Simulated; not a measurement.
# ZrH2 (singlet): trial inputs and their diagnosis at angle H2–Zr1–H3 = 180.0°

3 inputs are run for ZrH2 (singlet) as typed; the log has to tell whether the result can be used and what must change.

Computed with an electronic-structure code, Gaussian basis. Level: the settings change from run to run.

21 further runs of the same task are left out: 14 for a known fault of the program, 5 that didn't finish, 2 set aside as unsound or not needed.

### 1 The geometry

The geometry derives from a PBE0/def2-TZVP stationary point (not a proven minimum). One angle is set to the value named; bond lengths are kept. No spin-orbit coupling is included. Elements past krypton take def2 core potentials.

3 atoms, charge 0, spin multiplicity 1.

Atoms are counted from 1 here; the program's logs count them from 0.

Bond lengths: Zr1–H2 1.929 Å, Zr1–H3 1.929 Å. Angles: H2–Zr1–H3 180.0°.

### 2 Attempt 1

in.yaml

```yaml
crystal:
  periodic: [false, false, false]
  atoms:
    - {symbol: Zr, position_ang: [0.000000, 0.000000, 0.000000]}
    - {symbol: H, position_ang: [0.000000, 0.000000, -1.928800]}
    - {symbol: H, position_ang: [0.000000, 0.000000, 1.928800]}
basis:
  gaussian: {orbitals: def2-SVP}
correlation: {method: fic_mrcisd_q, electrons: all, active_space: {window: {electrons: 2, orbitals: 2}, places: [1, 2]}}
accuracy: high
```

Run with:

```
> dft run in.yaml --threads 1 --pin off --events-out ev --progress --plain --max-ram 2393MiB
```

The program printed:

```text
Error: invalid value for `correlation.active_space`: name one of window, places and ras
```

Run time: 0.03 s. Hardware: 1 thread of Intel Xeon at 2.50GHz, shared host.

What is wrong: The run was refused. The active space is defined twice. Fix: keep one definition.

### 3 Attempt 2

in.yaml

```yaml
crystal:
  periodic: [false, false, false]
  atoms:
    - {symbol: Zr, position_ang: [0.000000, 0.000000, 0.000000]}
    - {symbol: H, position_ang: [0.000000, 0.000000, -1.928800]}
    - {symbol: H, position_ang: [0.000000, 0.000000, 1.928800]}
basis:
  gaussian: {orbitals: def2-mTZVP}
magnetization: {spin_polarized: false}
hamiltonian: {xc: {name: r2SCAN}}
correlation: {method: sc_nevpt2, electrons: valence}
output: {forces: true}
```

Launched as before.

The program printed:

```text
Error: this correlation method needs an active space: name one as the reference
```

It took 0.06 s on 1 thread of Intel Xeon at 2.50GHz, shared host.

What is wrong: The run was refused. This method needs an active space and has none. Cure: add an active_space block.

### 4 Attempt 3

in.yaml

```yaml
crystal:
  periodic: [false, false, false]
  atoms:
    - {symbol: Zr, position_ang: [0.000000, 0.000000, 0.000000]}
    - {symbol: H, position_ang: [0.000000, 0.000000, -1.928800]}
    - {symbol: H, position_ang: [0.000000, 0.000000, 1.928800]}
basis:
  gaussian: {orbitals: def2-SVP}
correlation: {method: fic_mrcisd_q, electrons: outside_noble_gas, active_space: {window: {electrons: 2, orbitals: 2}, states: [{multiplicity: 1, weights: [-1, 1]}]}}
accuracy: high
```

The command is unchanged.

The program printed:

```text
Error: set 0 asks for 2 states and needs as many positive weights; it has [-1.0, 1.0]
```

Wall time 0.07 s (1 thread of Intel Xeon at 2.50GHz, shared host).

What is wrong: The run was refused. The list of states asked for (weights, spin or count) can't be met. Fix: mend what the message names.

### 5 Summary

```
attempt                   level    ended                                                               cause    time
      1  MRCISD+Q(2,2)/def2-SVP  refused                                   the active space is defined twice  0.03 s
      2  'sc_nevpt2'/def2-mTZVP  refused                      this method needs an active space and has none  0.06 s
      3  MRCISD+Q(2,2)/def2-SVP  refused  the list of states asked for (weights, spin or count) can't be met  0.07 s
```

3 refused.
